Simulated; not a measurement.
# HfMnN2: a trial structure relaxed, part 2 of 4

Where does this trial cell of HfMnN2 go when cell and atoms are let free?

DFT PBE, scalar-relativistic, plane waves, PAW. Earlier steps stand in the parts before.

### Step 3. A loose first relaxation

The input, input.yaml:

```yaml
crystal:
  lattice:
    - [3.33566385, 0.0, 0.0]
    - [-1.66783193, 2.88876963, 0.0]
    - [0.0, 0.0, 5.31539777]
  atoms:
    - { symbol: Hf, position: [0.0, 0.0, 0.0] }
    - { symbol: Mn, position: [0.0, 0.0, 0.5], spin: 4.0 }
    - { symbol: "N", position: [0.0, 0.0, 0.25825629] }
    - { symbol: "N", position: [0.0, 0.0, 0.74174371] }
basis:
  ecutwfc: 420
kpoints:
  mp_grid: { grid: [6, 6, 4] }
hamiltonian:
  xc: pbe
scf:
  occupations: { method: gaussian, width: 0.1 }
  lower_state_search: "off"
output:
  forces: true
  stress: true
  eigenvalues: true
  populations: true
magnetization:
  spin_polarized: true
relax:
  adjacent_minimum: "off"
  f_tol: 0.04
  max_steps: 70
  cell: { stress_tol: 0.4 }
```

Command:

```bash
$ dft run input.yaml --threads 1 --pin off --max-ram 2560MiB --backend cpu --events-out ev --progress --plain --runs-dir out
```

The log of the run:

```text
Warning: RAYON_NUM_THREADS=1 ignored (pool sized by the plan → 1); use --threads N
Engine: dft, x86_64-unknown-linux-gnu
Pseudopotentials: kind: paw
Pseudopotential: Hf, paw, valence charge 26, recommended cutoff 420 eV (normal), Hf.paw
Pseudopotential: Mn, paw, valence charge 15, recommended cutoff 420 eV (normal), Mn.paw
Pseudopotential: N, paw, valence charge 5, recommended cutoff 420 eV (normal), N.paw
Functional definition: PBE
  parameter kappa = 0.804
  parameter beta = 0.06672455060314922
  exchange = pbe_x(kappa = kappa, mu = beta*pi^2/3)
  correlation = pbe_c(beta = beta)
Crystal: 4 atoms, lattice volume = 51.219 Å³
Basis set: ecut = 420 eV, 989 PW (Γ), exchange–correlation on 48×48×72 points (8 copies of the dense FFT grid, shifted against one another)
Bands: 33, of which v1, the nominal top of the filled ones, is band 26 counted from 1 (25 counted from 0)
Symmetry: 24 space group operations
Space group: P6/mmm (ITA 191), of the structure as read, at distance tolerance 3.7e-5 Å
Magnetic group: BNS 191.233 (UNI 1463), of the structure as read, at distance tolerance 3.7e-5 Å
k-points: 21 of 144
Non-local potential: Hf, projectors of the file, l = 0: 3, l = 1: 2, l = 2: 2, l = 3: 3
Non-local potential: Mn, projectors of the file, l = 0: 3, l = 1: 2, l = 2: 3, l = 3: 1
Non-local potential: N, projectors of the file, l = 0: 2, l = 1: 2, l = 2: 1
PAW form: soft (Blöchl's): semilocal exchange-correlation on the pseudo side does not see the compensation charge
PAW one-centre angular grid: Hf, 590 points (default); XC on 64 Gauss nodes
PAW one-centre angular grid: Mn, 590 points (default); XC on 64 Gauss nodes
PAW one-centre angular grid: N, 110 points (default); XC on 64 Gauss nodes
Initial density: superposition of atomic densities (chi_scale 0.1, normalization cell, long waves kept (reshape's long-wave potential 0.06 eV rms))
Starting moments: Σ|m| = 4 μB on 1 of 4 sites
Initial wavefunctions: pseudopotential atomic-orbital guess
Functional: x = pbe(κ = 0.804, μ = 0.2195149727645171), c = pbe(β = 0.06672455060314922)
SCF iter   1: F=—  HF=-20358.141127 eV  |F-HF|=—  |Δ(HF+E_count)|=         —  Δρ=1.03e-1 (↑9.92e-2 ↓1.03e-1)  dr2=1.76e1  dr2_m=9.83e-1  M=3.482 μB ∫|m|=3.485 μB  β_m=0.30  ethr=3.10e-3  ⟨swp⟩=4.6  Hψ=5785  notcnv=0
preconditioner: auto → Kerker (q_TF=auto, 2.726 Å⁻¹)  [metal: Δε(μ)=0.037 eV  Ē_g=14.781 eV  σ=0.100 eV  W_gap=0.20  n_scr=22 (ndim 8)  ℏωp=30.7 eV  f_vac=0.000  D(μ)=3.30/eV (n_scr^D=34)]
spin=Collinear: Kerker preconditioning applied to the charge; magnetization (m = ρ↑ − ρ↓) channel mixes plain (no charge-response kernel on spin).
SCF iter   2: F=—  HF=-20354.852720 eV  |F-HF|=—  |Δ(HF+E_count)|=    3.29e0  Δρ=7.58e-2 (↑7.35e-2 ↓7.58e-2)  dr2=7.70e0  dr2_m=1.29e0  M=3.141 μB ∫|m|=3.174 μB  β_m=0.30  ethr=3.10e-3  ⟨swp⟩=2.8  Hψ=2775  notcnv=0  defer=78
SCF iter   3: F=—  HF=-20352.933771 eV  |F-HF|=—  |Δ(HF+E_count)|=    1.92e0  Δρ=7.82e-2 (↑5.95e-2 ↓7.82e-2)  dr2=1.07e0  dr2_m=2.07e0  M=2.686 μB ∫|m|=2.809 μB  β_m=0.30  ethr=3.10e-3  ⟨swp⟩=3.1  Hψ=2863  notcnv=0  defer=79
Mixer restart at iter 3: flushing history
spin-set hold released at iteration 3 (the charge has settled, or the pull on large starting moments outlasts its swing): the magnetisation degrees of freedom join the quasi-Newton model from the next iteration; the mixer history was flushed
SCF iter   4: F=—  HF=-20353.028374 eV  |F-HF|=—  |Δ(HF+E_count)|=   9.46e-2  Δρ=6.16e-2 (↑5.48e-2 ↓6.16e-2)  dr2=6.60e-1  dr2_m=1.50e0  M=2.465 μB ∫|m|=2.604 μB  β_m=0.50  ethr=2.10e-3  ⟨swp⟩=2.1  Hψ=1941  notcnv=0  defer=75
SCF iter   5: F=—  HF=-20353.674590 eV  |F-HF|=—  |Δ(HF+E_count)|=   6.46e-1  Δρ=7.77e-2 (↑1.15e-2 ↓7.77e-2)  dr2=4.71e0  dr2_m=6.40e-1  M=1.397 μB ∫|m|=1.568 μB  β_m=0.50  ethr=1.29e-3  ⟨swp⟩=3.0  Hψ=2434  notcnv=0  defer=75
SCF iter   6: F=—  HF=-20353.391318 eV  |F-HF|=—  |Δ(HF+E_count)|=   2.83e-1  Δρ=1.41e-2 (↑1.41e-2 ↓1.24e-2)  dr2=2.61e-1  dr2_m=4.70e-2  M=1.313 μB ∫|m|=1.419 μB  β_m=0.60  ethr=1.29e-3  ⟨swp⟩=3.0  Hψ=2984  notcnv=0  defer=74
SCF iter   7: F=—  HF=-20353.381120 eV  |F-HF|=—  |Δ(HF+E_count)|=   1.02e-2  Δρ=7.60e-3 (↑2.31e-3 ↓7.60e-3)  dr2=4.33e-2  dr2_m=8.41e-3  M=1.573 μB ∫|m|=1.656 μB  β_m=0.59  ethr=5.12e-4  ⟨swp⟩=2.3  Hψ=2404  notcnv=0  defer=82
SCF iter   8: F=—  HF=-20353.380108 eV  |F-HF|=—  |Δ(HF+E_count)|=   1.01e-3  Δρ=1.97e-3 (↑1.97e-3 ↓1.49e-3)  dr2=3.86e-3  dr2_m=2.60e-4  M=1.614 μB ∫|m|=1.683 μB  β_m=0.61  ethr=8.50e-5  ⟨swp⟩=2.0  Hψ=1876  notcnv=0  defer=82
SCF iter   9: F=—  HF=-20353.380339 eV  |F-HF|=—  |Δ(HF+E_count)|=   2.31e-4  Δρ=1.43e-3 (↑8.23e-4 ↓1.43e-3)  dr2=1.87e-3  dr2_m=1.50e-4  M=1.595 μB ∫|m|=1.661 μB  β_m=0.67  ethr=7.58e-6  ⟨swp⟩=2.4  Hψ=2263  notcnv=0  defer=82
SCF iter  10: F=—  HF=-20353.380523 eV  |F-HF|=—  |Δ(HF+E_count)|=   1.84e-4  Δρ=6.90e-4 (↑3.98e-4 ↓6.90e-4)  dr2=3.05e-4  dr2_m=4.24e-5  M=1.584 μB ∫|m|=1.648 μB  β_m=0.83  ethr=3.66e-6  ⟨swp⟩=2.0  Hψ=1688  notcnv=0  defer=82
SCF iter  11: F=—  HF=-20353.380612 eV  |F-HF|=—  |Δ(HF+E_count)|=   8.86e-5  Δρ=4.40e-4 (↑2.37e-4 ↓4.40e-4)  dr2=2.92e-4  dr2_m=9.69e-6  M=1.572 μB ∫|m|=1.636 μB  β_m=0.92  ethr=5.97e-7  ⟨swp⟩=2.0  Hψ=2142  notcnv=0  defer=82
SCF iter  12: F=—  HF=-20353.380609 eV  |F-HF|=—  |Δ(HF+E_count)|=   2.66e-6  Δρ=6.05e-5 (↑5.33e-5 ↓6.05e-5)  dr2=4.26e-6  dr2_m=8.78e-7  M=1.570 μB ∫|m|=1.634 μB  β_m=0.96  ethr=5.72e-7  ⟨swp⟩=1.5  Hψ=1336  notcnv=0  defer=82
SCF iter  13: F=—  HF=-20353.380560 eV  |F-HF|=—  |Δ(HF+E_count)|=   4.92e-5  Δρ=8.14e-5 (↑5.07e-5 ↓8.14e-5)  dr2=5.40e-6  dr2_m=1.30e-6  M=1.566 μB ∫|m|=1.631 μB  β_m=0.96  ethr=8.34e-9  ⟨swp⟩=2.2  Hψ=2249  notcnv=0  defer=82
SCF iter  14: F=—  HF=-20353.380565 eV  |F-HF|=—  |Δ(HF+E_count)|=   4.90e-6  Δρ=1.11e-4 (↑5.17e-5 ↓1.11e-4)  dr2=9.16e-6  dr2_m=2.18e-6  M=1.561 μB ∫|m|=1.626 μB  β_m=0.98  ethr=8.34e-9  ⟨swp⟩=2.2  Hψ=1750  notcnv=0  defer=82
SCF iter  15: F=—  HF=-20353.380579 eV  |F-HF|=—  |Δ(HF+E_count)|=   1.41e-5  Δρ=9.09e-5 (↑5.42e-5 ↓9.09e-5)  dr2=3.49e-6  dr2_m=1.46e-6  M=1.542 μB ∫|m|=1.611 μB  β_m=0.99  ethr=8.34e-9  ⟨swp⟩=3.0  Hψ=2487  notcnv=0  defer=82
SCF iter  16: F=—  HF=-20353.380590 eV  |F-HF|=—  |Δ(HF+E_count)|=   1.06e-5  Δρ=6.86e-5 (↑3.91e-5 ↓6.86e-5)  dr2=2.91e-6  dr2_m=1.08e-6  M=1.523 μB ∫|m|=1.596 μB  β_m=0.20  ethr=6.83e-9  ⟨swp⟩=2.8  Hψ=2489  notcnv=0  defer=82
SCF iter  17: F=—  HF=-20353.380595 eV  |F-HF|=—  |Δ(HF+E_count)|=   5.52e-6  Δρ=3.25e-5 (↑2.81e-5 ↓3.25e-5)  dr2=4.75e-7  dr2_m=3.63e-7  M=1.511 μB ∫|m|=1.587 μB  β_m=0.59  ethr=5.71e-9  ⟨swp⟩=2.4  Hψ=2218  notcnv=0  defer=82
SCF iter  18: F=—  HF=-20353.380612 eV  |F-HF|=—  |Δ(HF+E_count)|=   1.69e-5  Δρ=3.15e-5 (↑3.15e-5 ↓2.25e-5)  dr2=2.51e-7  dr2_m=2.91e-7  M=1.469 μB ∫|m|=1.568 μB  β_m=0.96  ethr=9.32e-10  ⟨swp⟩=3.9  Hψ=3396  notcnv=0  defer=82
SCF iter  19: F=—  HF=-20353.380619 eV  |F-HF|=—  |Δ(HF+E_count)|=   7.50e-6  Δρ=5.82e-5 (↑2.85e-5 ↓5.82e-5)  dr2=1.43e-6  dr2_m=7.29e-7  M=1.447 μB ∫|m|=1.568 μB  β_m=0.23  ethr=4.91e-10  ⟨swp⟩=3.7  Hψ=3209  notcnv=0  defer=82  recentre
SCF iter  20: F=—  HF=-20353.380621 eV  |F-HF|=—  |Δ(HF+E_count)|=   1.18e-6  Δρ=3.04e-5 (↑3.04e-5 ↓1.88e-5)  dr2=3.33e-7  dr2_m=2.31e-7  M=1.443 μB ∫|m|=1.568 μB  β_m=0.68  ethr=4.91e-10  ⟨swp⟩=2.8  Hψ=2470  notcnv=0  defer=82
SCF iter  21: F=—  HF=-20353.380639 eV  |F-HF|=—  |Δ(HF+E_count)|=   1.82e-5  Δρ=6.06e-5 (↑6.06e-5 ↓2.17e-5)  dr2=3.96e-6  dr2_m=4.88e-7  M=1.384 μB ∫|m|=1.576 μB  β_m=0.36  ethr=4.91e-10  ⟨swp⟩=4.1  Hψ=3865  notcnv=0  defer=82  recentre
SCF iter  22: F=—  HF=-20353.380640 eV  |F-HF|=—  |Δ(HF+E_count)|=   9.27e-7  Δρ=9.22e-5 (↑9.22e-5 ↓6.16e-5)  dr2=1.92e-5  dr2_m=6.64e-7  M=1.383 μB ∫|m|=1.577 μB  β_m=0.39  ethr=4.91e-10  ⟨swp⟩=2.4  Hψ=2335  notcnv=0  defer=82
SCF iter  23: F=—  HF=-20353.380651 eV  |F-HF|=—  |Δ(HF+E_count)|=   1.11e-5  Δρ=8.24e-5 (↑8.24e-5 ↓5.86e-5)  dr2=1.60e-5  dr2_m=4.54e-7  M=1.335 μB ∫|m|=1.585 μB  β_m=0.86  ethr=4.91e-10  ⟨swp⟩=4.0  Hψ=3631  notcnv=0  defer=82
SCF iter  24: F=—  HF=-20353.380650 eV  |F-HF|=—  |Δ(HF+E_count)|=   4.04e-7  Δρ=5.49e-5 (↑5.49e-5 ↓3.47e-5)  dr2=6.39e-6  dr2_m=2.28e-7  M=1.280 μB ∫|m|=1.594 μB  β_m=0.32  ethr=4.91e-10  ⟨swp⟩=4.0  Hψ=3779  notcnv=0  defer=82
iter 25 did not close the SCF: its close was put off for a magnetic moment that had not settled (scf_convergence_deferred on its scf_iter line)
SCF iter  25: F=-20353.380652 eV  HF=-20353.380652 eV  |F-HF|=3.12e-8  |Δ(HF+E_count)|=   1.98e-6  Δρ=1.10e-5 (↑1.10e-5 ↓1.04e-5)  dr2=4.77e-8  dr2_m=4.31e-8  M=1.316 μB ∫|m|=1.586 μB  β_m=0.66  ethr=1.96e-10  ⟨swp⟩=9.7  Hψ=9116  notcnv=0
SCF iter  26: F=—  HF=-20353.380652 eV  |F-HF|=—  |Δ(HF+E_count)|=   5.70e-7  Δρ=1.30e-5 (↑1.30e-5 ↓7.55e-6)  dr2=1.49e-7  dr2_m=2.95e-8  M=1.287 μB ∫|m|=1.591 μB  β_m=0.83  ethr=9.35e-11  ⟨swp⟩=4.0  Hψ=3952  notcnv=0
SCF iter  27: F=—  HF=-20353.380650 eV  |F-HF|=—  |Δ(HF+E_count)|=   2.11e-6  Δρ=4.28e-5 (↑3.98e-5 ↓4.28e-5)  dr2=5.28e-6  dr2_m=1.33e-7  M=1.337 μB ∫|m|=1.580 μB  β_m=0.60  ethr=9.35e-11  ⟨swp⟩=4.5  Hψ=4256  notcnv=0  recentre
SCF iter  28: F=—  HF=-20353.380653 eV  |F-HF|=—  |Δ(HF+E_count)|=   2.97e-6  Δρ=7.56e-6 (↑7.56e-6 ↓6.87e-6)  dr2=1.56e-7  dr2_m=6.02e-9  M=1.312 μB ∫|m|=1.586 μB  β_m=0.70  ethr=9.35e-11  ⟨swp⟩=4.0  Hψ=3831  notcnv=0
SCF iter  29: F=—  HF=-20353.380653 eV  |F-HF|=—  |Δ(HF+E_count)|=   1.15e-7  Δρ=6.38e-6 (↑5.63e-6 ↓6.38e-6)  dr2=1.09e-7  dr2_m=3.65e-9  M=1.310 μB ∫|m|=1.586 μB  β_m=0.59  ethr=9.35e-11  ⟨swp⟩=6.0  Hψ=5748  notcnv=0
SCF iter  30: F=-20353.380653 eV  HF=-20353.380653 eV  |F-HF|=1.02e-9  |Δ(HF+E_count)|=   1.14e-7  Δρ=9.95e-7 (↑9.95e-7 ↓7.81e-7)  dr2=1.62e-9  dr2_m=1.95e-10  M=1.306 μB ∫|m|=1.587 μB  ethr=9.35e-11  ⟨swp⟩=6.2  Hψ=6212  notcnv=0
SCF 1 converged in 30 iterations: F = -20353.380653 eV  dr2 = 1.62e-9
relax step   1: F+E_penalty+E_count = -20353.38065297 eV  Δ(F+E_penalty+E_count) = +0.000e0 eV  max|allowed force component| = 2.690e-1 eV/Å  Δτ_max = 0.0000 Å  P = +237.291 GPa  Ω = 51.219 Å³  (30 SCF iters, dr2 threshold 1.00e-7 eV, accepted)
[... from here on, the SCF cycles and remarks between the steps are left out ...]
relax step   2: F+E_penalty+E_count = -20362.96270331 eV  Δ(F+E_penalty+E_count) = -9.582e0 eV  max|allowed force component| = 7.662e-1 eV/Å  Δτ_max = 0.0029 Å  P = +171.921 GPa  Ω = 53.701 Å³  energy of the carried Pulay correction = -1.810e-2 eV  (12 SCF iters, dr2 threshold 4.00e-7 eV, accepted)
relax step   3: F+E_penalty+E_count = -20369.90122101 eV  Δ(F+E_penalty+E_count) = -6.939e0 eV  max|allowed force component| = 7.835e-1 eV/Å  Δτ_max = 0.0003 Å  P = +123.992 GPa  Ω = 56.132 Å³  energy of the carried Pulay correction = -3.501e-2 eV  (13 SCF iters, dr2 threshold 4.00e-7 eV, accepted)
relax step   4: F+E_penalty+E_count = -20374.91037341 eV  Δ(F+E_penalty+E_count) = -5.009e0 eV  max|allowed force component| = 1.931e0 eV/Å  Δτ_max = 0.0049 Å  P = +89.698 GPa  Ω = 58.569 Å³  energy of the carried Pulay correction = -5.122e-2 eV  (12 SCF iters, dr2 threshold 4.00e-7 eV, accepted)
relax step   5: F+E_penalty+E_count = -20378.67818286 eV  Δ(F+E_penalty+E_count) = -3.768e0 eV  max|allowed force component| = 4.916e-1 eV/Å  Δτ_max = 0.0211 Å  P = +64.193 GPa  Ω = 60.887 Å³  energy of the carried Pulay correction = -6.599e-2 eV  (12 SCF iters, dr2 threshold 4.00e-7 eV, accepted)
relax step   6: F+E_penalty+E_count = -20381.28741645 eV  Δ(F+E_penalty+E_count) = -2.609e0 eV  max|allowed force component| = 5.759e-1 eV/Å  Δτ_max = 0.0149 Å  P = +44.385 GPa  Ω = 63.241 Å³  energy of the carried Pulay correction = -8.039e-2 eV  (13 SCF iters, dr2 threshold 4.00e-7 eV, accepted)
relax step   7: F+E_penalty+E_count = -20382.95906661 eV  Δ(F+E_penalty+E_count) = -1.672e0 eV  max|allowed force component| = 4.061e-1 eV/Å  Δτ_max = 0.0157 Å  P = +23.768 GPa  Ω = 65.352 Å³  energy of the carried Pulay correction = -9.280e-2 eV  (11 SCF iters, dr2 threshold 4.00e-7 eV, accepted)
relax step   8: F+E_penalty+E_count = -20383.81040725 eV  Δ(F+E_penalty+E_count) = -8.513e-1 eV  max|allowed force component| = 6.764e-1 eV/Å  Δτ_max = 0.0091 Å  P = +7.669 GPa  Ω = 65.436 Å³  energy of the carried Pulay correction = -9.329e-2 eV  (12 SCF iters, dr2 threshold 4.00e-7 eV, accepted)
relax step   9: F+E_penalty+E_count = -20383.96751831 eV  Δ(F+E_penalty+E_count) = -1.571e-1 eV  max|allowed force component| = 5.144e-1 eV/Å  Δτ_max = 0.0001 Å  P = +5.792 GPa  Ω = 60.105 Å³  energy of the carried Pulay correction = -6.107e-2 eV  (14 SCF iters, dr2 threshold 4.00e-7 eV, accepted)
relax step  10: F+E_penalty+E_count = -20383.98648017 eV  Δ(F+E_penalty+E_count) = -1.896e-2 eV  max|allowed force component| = 2.730e-1 eV/Å  Δτ_max = 0.0037 Å  P = -1.096 GPa  Ω = 63.807 Å³  energy of the carried Pulay correction = -8.376e-2 eV  (13 SCF iters, dr2 threshold 4.00e-7 eV, accepted)
relax step  11: F+E_penalty+E_count = -20383.99200737 eV  Δ(F+E_penalty+E_count) = -5.527e-3 eV  max|allowed force component| = 2.468e-1 eV/Å  Δτ_max = 0.0074 Å  P = +0.291 GPa  Ω = 63.156 Å³  energy of the carried Pulay correction = -7.987e-2 eV  (8 SCF iters, dr2 threshold 4.00e-7 eV, accepted)
relax step  12: F+E_penalty+E_count = -20383.99281719 eV  Δ(F+E_penalty+E_count) = -8.098e-4 eV  max|allowed force component| = 4.984e-3 eV/Å  Δτ_max = 0.0036 Å  P = -0.030 GPa  Ω = 63.234 Å³  energy of the carried Pulay correction = -8.034e-2 eV  (7 SCF iters, dr2 threshold 4.00e-7 eV, accepted)
relax step  13: F+E_penalty+E_count = -20384.97230815 eV  Δ(F+E_penalty+E_count) = -9.795e-1 eV  max|allowed force component| = 5.774e-1 eV/Å  Δτ_max = 0.0000 Å  P = +11.169 GPa  Ω = 63.234 Å³  stress off target by 2.93e1 GPa  SCF on the basis re-selected at this cell (its energy is not comparable with the rows above)  (13 SCF iters)
relax step  14: F+E_penalty+E_count = -20385.18374719 eV  Δ(F+E_penalty+E_count) = -2.114e-1 eV  max|allowed force component| = 3.355e-1 eV/Å  Δτ_max = 0.0077 Å  P = +1.694 GPa  Ω = 65.640 Å³  energy of the carried Pulay correction = -5.156e-3 eV  (13 SCF iters, dr2 threshold 4.00e-7 eV, accepted)
relax step  15: F+E_penalty+E_count = -20385.18797417 eV  Δ(F+E_penalty+E_count) = -4.227e-3 eV  max|allowed force component| = 1.064e-1 eV/Å  Δτ_max = 0.0086 Å  P = -0.433 GPa  Ω = 66.788 Å³  energy of the carried Pulay correction = -8.156e-3 eV  (10 SCF iters, dr2 threshold 4.00e-7 eV, accepted)
relax step  16: F+E_penalty+E_count = -20385.18903519 eV  Δ(F+E_penalty+E_count) = -1.061e-3 eV  max|allowed force component| = 9.667e-3 eV/Å  Δτ_max = 0.0021 Å  P = +0.010 GPa  Ω = 66.784 Å³  energy of the carried Pulay correction = -8.144e-3 eV  (8 SCF iters, dr2 threshold 4.00e-7 eV, accepted)
relax step  17: F+E_penalty+E_count = -20385.19826263 eV  Δ(F+E_penalty+E_count) = -9.227e-3 eV  max|allowed force component| = 5.689e-3 eV/Å  Δτ_max = 0.0000 Å  P = +0.051 GPa  Ω = 66.784 Å³  stress off target by 1.39e-1 GPa  SCF on the basis re-selected at this cell (its energy is not comparable with the rows above)  (7 SCF iters)
basis re-selected at this cell: Δ(F+E_penalty+E_count) = -9.227e-3 eV, ΔP = +0.042 GPa vs the last step (what re-selecting the basis moved, of the pressure what is left beyond the Pulay correction that the steps carried, after the strain that the cell walked since its last selection, with what the two solves' SCF thresholds leave and, on support functions, any second-order correction that the steps lacked; it is no measure of the basis error at this ecutwfc). The dense FFT grid was sized anew with the basis: this SCF ran on 24×24×54 points, the steps before it on 24×24×50, so part of this shift can come from that change (see relax.cell in the input reference). This SCF's stress stands 1.39e-1 GPa from its target on what of the cell is left free (relax.cell.stress_tol is 4.00e-1 GPa) and its largest allowed force component is 5.69e-3 eV/Å (relax.f_tol is 4.00e-2 eV/Å): within both
SCF converged after 7 iterations
Magnetization: 2.0051 μB (26.5025 up, 24.4975 down)
Absolute magnetization: 3.7695 μB (∫|ρ↑−ρ↓|, with the PAW one-centre terms)
Spin contamination: 0.5750 ħ² per cell (⟨S²⟩ above its minimum at these occupations)
Per-site moments (μB) at R_I (Å): [(0.045884440554013674, 0.8511971186037717), (2.053353645225924, 0.7113648241292118), (-0.3141491968140077, 0.7113648241292119), (-0.31414919681400816, 0.7113648241292118)]
Free energy (F): -20385.198263 eV
Harris-Foulkes:  -20385.198263 eV  (|F-HF|=1.51e-9)
Internal energy: -20385.188752 eV  (E = F + TS)
E sigma→0 (E₀):  -20385.193507 eV
Entropy (-TS):   -0.009511 eV (-2.378 meV/atom)
Fermi energy:    9.924023 eV
--- Per-component energies (eV) ---
  E_band       = -494.232156
  E_kinetic    = 976.342856
  E_local      = -9482.991352  (includes V_loc(G=0)·N_el)
  E_nonlocal   = -910.494008
  E_hartree    = 4195.119251
  E_xc         = -528.704734
  E_vxc        = -557.141180  (∫ρ·V_xc dr)
  E_paw        = -8479.380313  (= ΣΔE_a)
  E_vpaw       = 1089.812628  (= ΣTr[D̂ρ^β])
  E_aug_tail   = 0.000173  (compensation charges beyond the density's cutoff)
  E_ewald      = -6155.080626
  E_smearing   = -0.009511  (= −TS)
  E_closure    = -0.000000  (closes the sum)
  Σ components = -20385.198263   (vs F -20385.198263, Δ=0.00e0)
--- Forces (eV/Å), atoms counted from 1 ---
  atom   1  Hf     0.00000000     0.00000000     0.00000000
  atom   2  Mn     0.00000000     0.00000000     0.00000000
  atom   3  N      0.00000000     0.00000000    -0.00568850
  atom   4  N      0.00000000     0.00000000     0.00568850
  max |Σ_I F_I| component: 2.31e-18 eV/Å
--- Stress (GPa, compression-positive) ---
        0.007241       0.000000       0.000000
        0.000000       0.007241       0.000000
        0.000000       0.000000       0.139328
  P = ⅓ Tr σ = 0.0513 GPa (0.513 kbar)
--- Band table (eV; the first three rows and the last of 42) ---
  k-point 0 ↑: bands = ["-70.9527", "-51.5257", "-39.7596", "-39.7596", "-39.5008", "-20.1595", "-20.0559", "-20.0559", "-3.7316", "-2.3587", "-1.5891", "-1.5074", "-1.4365", "-1.4365", "-1.3255", "-1.3255", "-1.1892", "4.2269", "6.2615", "6.5933", "7.3289", "7.3289", "7.8328", "7.8328", "8.9062", "10.7160", "10.7160", "11.4344", "11.4344", "11.8955", "11.8955", "16.0870", "16.2472"]
[... 3 lines left out ...]
--- Relaxed structure (15 steps of the walk, 15 accepted, 2 SCFs on fresh bases) ---
  F+E_penalty+E_count = -20385.19826263 eV   max|allowed force component| = 5.689e-3 eV/Å   (the final SCF, on the basis selected at the relaxed cell)
  cell:  # Å, volume = 66.7838 Å³
    - [3.1904253848165216, 2.7610590192092924e-9, 0.0]
    - [-1.595212694799408, 2.7629894307493217, 0.0]
    - [0.0, 0.0, 7.576057904159921]
  atoms:
    - { symbol: Hf, position: [-5.905653286307383e-37, -1.308582683698351e-36, -1.4278169829985336e-19] }
    - { symbol: Mn, position: [8.767823767178468e-37, 3.560538441802375e-38, 0.5] }
    - { symbol: N, position: [-4.1508600725804404e-36, 2.892513722998371e-37, 0.2723722802038151] }
    - { symbol: N, position: [3.864643024493331e-36, 9.837259269804904e-37, 0.7276277197961849] }
--- Löwdin populations: 4 sites ---
  site symbol       q [e]    m [muB]
     0     Hf     25.4602     0.2201
     1     Mn     14.2531     2.7259
     2      N      5.5661    -0.4841
     3      N      5.5661    -0.4841
  spilling = 0.003030 (of n_electrons = 51.000000)
```

Run time: 1.9 min. Hardware: 1 thread of Intel Xeon Platinum 8259CL at 2.50GHz (Skylake/Cascade Lake), shared host; peak memory 0.47 GiB.

The steps of the relaxation:

```
step  energy from step 1 (eV/cell)  largest force component (eV/Å)  pressure (GPa)  volume (Å³)
   1                        0.0000                          0.2690          237.29        51.22
   2                       -9.5821                          0.7662          171.92        53.70
   3                      -16.5206                          0.7835          123.99        56.13
   4                      -21.5297                          1.9305           89.70        58.57
   5                      -25.2975                          0.4916           64.19        60.89
   6                      -27.9068                          0.5759           44.38        63.24
   7                      -29.5784                          0.4061           23.77        65.35
   8                      -30.4298                          0.6764            7.67        65.44
   9                      -30.5869                          0.5144            5.79        60.10
  10                      -30.6058                          0.2730           -1.10        63.81
  11                      -30.6114                          0.2468            0.29        63.16
  12                      -30.6122                          0.0050           -0.03        63.23
  13                      -31.5917                          0.5774           11.17        63.23
  14                      -31.8031                          0.3355            1.69        65.64
  15                      -31.8073                          0.1064           -0.43        66.79
  16                      -31.8084                          0.0097            0.01        66.78
  17                      -31.8176                          0.0057            0.05        66.78
```

Step 1 is the start. Steps 13, 17 each repeat the geometry before them on a plane-wave basis chosen anew, so the energy can jump there without any move.

|  | before | after | change |
| --- | --- | --- | --- |
| a (Å) | 3.336 | 3.190 | -4.4 % |
| b (Å) | 3.336 | 3.190 | -4.4 % |
| c (Å) | 5.315 | 7.576 | +42.5 % |
| volume (Å³/atom) | 12.80 | 16.70 | +30.4 % |
| shortest distance (Å) | 1.285 | 1.725 | +34.2 % |
| space group (0.01 Å) | P6/mmm | P6/mmm | same |

Forces and stress were held to the start's 24 operations: a distortion of lower symmetry was not tested.

Site by site:

```tsv
atom	moment in the atom's sphere (μB)	Löwdin electrons
Hf1	0.05	25.46
Mn2	2.05	14.25
N3	-0.31	5.57
N4	-0.31	5.57
```

The Löwdin counts miss 0.15 of the 51 electrons, which the atomic orbitals do not span, so they are no charges.

(Continued in part 3 of 4.)
